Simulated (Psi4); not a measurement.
# UCAM-B3LYP/aug-cc-pVDZ run of SiCNF2 (SMILES N#C[Si](F)F)

What is the vertical ionisation energy of SiCNF2 at UCAM-B3LYP/aug-cc-pVDZ? 

The calculation is run with Psi4 1.11.

10 further runs of the same task are left out: 8 that didn't finish, 2 set aside as unsound or not needed.

## 1. Starting point

The species is SiCNF2 (5 atoms), meant as a doublet with charge 0. As SMILES, `N#C[Si](F)F`. Geometry: relaxed at PBE0-D4/def2-TZVP.

Bond lengths: N1–C2 1.152 Å, C2–Si3 1.842 Å, Si3–F4 1.580 Å, Si3–F5 1.580 Å. Angles: N1–C2–Si3 172.4°, C2–Si3–F4 107.6°, C2–Si3–F5 107.6°, F4–Si3–F5 108.8°.

## 2. The energy at UCAM-B3LYP/aug-cc-pVDZ

Input file calc.dat:

```
memory 2200 MB

molecule {
  0 2
  N      2.69493843    -2.08587970     2.57815335
  C      1.40406651    -1.07034088     1.14800862
  Si    -0.36433920     0.40459036    -1.46170316
  F     -3.12863057    -0.72263127    -1.43146754
  F     -0.51192681     3.33517764    -0.91141491
  units au
  symmetry c1
}

set basis aug-cc-pVDZ
set reference uks
set puream true
set e_convergence 1e-09
set d_convergence 1e-08
set scf_type pk
set dft_radial_points 99
set dft_spherical_points 590
set maxiter 100

energy_value, wavefunction = energy("cam-b3lyp", return_wfn=True)
```

Started as:

```sh
$ psi4 -i calc.dat -o calc.out -n 1
```

calc.out:

```text
[...]
  Running in c1 symmetry.
[...]
  Nuclear repulsion =  200.026103029571544
[...]
  Multiplicity = 2
[...]
  Nalpha       = 23
  Nbeta        = 22
[...]
    Number of basis functions: 119
[...]
   @UKS iter   1:  -581.77484714536956   -6.93988e-01   6.09966e-03 ADIIS/DIIS
[...]
   @UKS iter  17:  -582.03606725062878   -3.86535e-12   4.34762e-09 DIIS
[...]
   @S^2 Observed:                7.517433143E-01
[...]
    Orbital Energies [Eh]
    ---------------------
    Alpha Occupied:
       1A    -66.371312     2A    -24.831768     3A    -24.831764
       4A    -14.456234     5A    -10.320310     6A     -5.506526
       7A     -3.866801     8A     -3.866503     9A     -3.864672
      10A     -1.343749    11A     -1.324265    12A     -1.028472
      13A     -0.728436    14A     -0.635112    15A     -0.621985
      16A     -0.590312    17A     -0.558446    18A     -0.557597
      19A     -0.542536    20A     -0.474681    21A     -0.453415
      22A     -0.449936    23A     -0.346157
    Alpha Virtual:
      24A     -0.016110    25A     -0.014507    26A      0.028816
[...]
  @UKS Final Energy:  -582.03606725062878
   => Energetics <=
    Nuclear Repulsion Energy =            200.0261030295715443
    One-Electron Energy =               -1201.5000982812052825
    Two-Electron Energy =                 459.9826927979560196
    DFT Exchange-Correlation Energy =     -40.5447647969510783
    Empirical Dispersion Energy =           0.0000000000000000
    VV10 Nonlocal Energy =                  0.0000000000000000
    Total Energy =                       -582.0360672506287756
[...]
 Multipole Moments:
 ------------------------------------------------------------------------------------
     Multipole            Electronic (a.u.)      Nuclear  (a.u.)        Total (a.u.)
 ------------------------------------------------------------------------------------
 L = 1.  Multiply by 2.5417464519 to convert [e a0] to [Debye]
 Dipole X            :         -1.7482635            1.5428249           -0.2054386
 Dipole Y            :          1.3394400           -1.0932037            0.2462363
 Dipole Z            :         -1.6548503            0.7669656           -0.8878847
 Magnitude           :                                                    0.9440215
[...]
```

Run time: 58 s. Hardware: 1 thread of AMD EPYC 7R43 (Zen 3), shared host; peak memory 0.92 GiB.

## 3. The singlet cation: energy and forces at CAM-B3LYP/aug-cc-pVDZ

Input file cf2nsi.in:

```
memory 2.2 GB

molecule mol {
  1 1
  N      1.426100    -1.103800     1.364300
  C      0.743000    -0.566400     0.607500
  Si    -0.192800     0.214100    -0.773500
  F     -1.655600    -0.382400    -0.757500
  F     -0.270900     1.764900    -0.482300
  symmetry c1
}

set reference rks
set puream true
set e_convergence 1e-09
set d_convergence 1e-08
set scf_type pk
set dft_radial_points 99
set dft_spherical_points 590

E, wfn = gradient('cam-b3lyp/aug-cc-pVDZ', return_wfn=True)
oeprop(wfn, 'MULLIKEN_CHARGES', 'QUADRUPOLE', 'LOWDIN_CHARGES', title='CAM-B3LYP')
```

Started as:

```sh
$ psi4 -i cf2nsi.in -o cf2nsi.out -n 1
```

cf2nsi.out (excerpt; [...] marks lines left out):

```text
[...]
  Running in c1 symmetry.
[...]
  Nuclear repulsion =  200.026103011271232
[...]
  Multiplicity = 1
[...]
  Nalpha       = 22
  Nbeta        = 22
[...]
    Number of basis functions: 119
[...]
   @RKS iter   1:  -581.41988056719458   -3.39021e-01   5.71656e-03 ADIIS/DIIS
[...]
   @RKS iter  15:  -581.64300350744850   -1.25056e-12   2.28559e-09 DIIS
[...]
  @RKS Final Energy:  -581.64300350744850
   => Energetics <=
    Nuclear Repulsion Energy =            200.0261030112712319
    One-Electron Energy =               -1189.6092457942027067
    Two-Electron Energy =                 448.2386442714636701
    DFT Exchange-Correlation Energy =     -40.2985049959806858
    Empirical Dispersion Energy =           0.0000000000000000
    VV10 Nonlocal Energy =                  0.0000000000000000
    Total Energy =                       -581.6430035074483840
[...]
  -Total Gradient:
     Atom            X                  Y                   Z
    ------   -----------------  -----------------  -----------------
       1       -0.010360349168     0.008803070383    -0.016559296244
       2        0.003712033204    -0.008765013218     0.049685908618
       3        0.024484823386    -0.004984014801    -0.084329460036
       4       -0.007739976756     0.004328979055     0.025851242047
       5       -0.010129147305     0.000634807285     0.025376640873
[...]
 Multipole Moments:
 ------------------------------------------------------------------------------------
     Multipole            Electronic (a.u.)      Nuclear  (a.u.)        Total (a.u.)
 ------------------------------------------------------------------------------------
 L = 1.  Multiply by 2.5417464519 to convert [e a0] to [Debye]
 Dipole X            :         -1.1620001            1.5428249            0.3808248
 Dipole Y            :          1.0640729           -1.0932037           -0.0291308
 Dipole Z            :         -2.4559577            0.7669656           -1.6889921
 Magnitude           :                                                    1.7316381
 L = 2.  Multiply by 1.3450342976 to convert [e a0^2] to [Debye ang]
 Quadrupole XX       :       -174.6262998          152.5461821          -22.0801176
 Quadrupole XY       :         43.5871429          -43.5695687            0.0175742
[...]
  Mulliken Charges: (a.u.)
   Center  Symbol    Alpha    Beta     Spin     Total
[...]
```

Wall time 80 s (1 thread of AMD EPYC 7R43 (Zen 3), shared host); peak memory 0.93 GiB.

## 4. What came out

At UCAM-B3LYP/aug-cc-pVDZ:

```
                                          quantity          value
                      doublet SiCNF2: total energy  -582.03607 Eh
                     doublet SiCNF2: dipole moment         2.40 D
doublet SiCNF2: HOMO energy (highest over α and β)       -9.42 eV
 doublet SiCNF2: LUMO energy (lowest over α and β)       -3.11 eV
                              doublet SiCNF2: ⟨S²⟩          0.752
                      singlet cation: total energy  -581.64300 Eh
                       singlet cation: HOMO energy      -18.28 eV
                       singlet cation: LUMO energy      -11.81 eV
                     singlet cation: HOMO–LUMO gap        6.48 eV
          singlet cation: largest force on an atom     4.523 eV/Å
vertical ionisation energy (to the singlet cation)      10.696 eV
```

In words: Removing an electron at fixed nuclei costs 10.70 eV (247 kcal/mol). Only the singlet of the ionised species was computed; a triplet could lie lower. Mulliken charges (singlet cation) run from -0.44 on F4 to +1.79 on Si3; in a basis this large or diffuse they mean little.
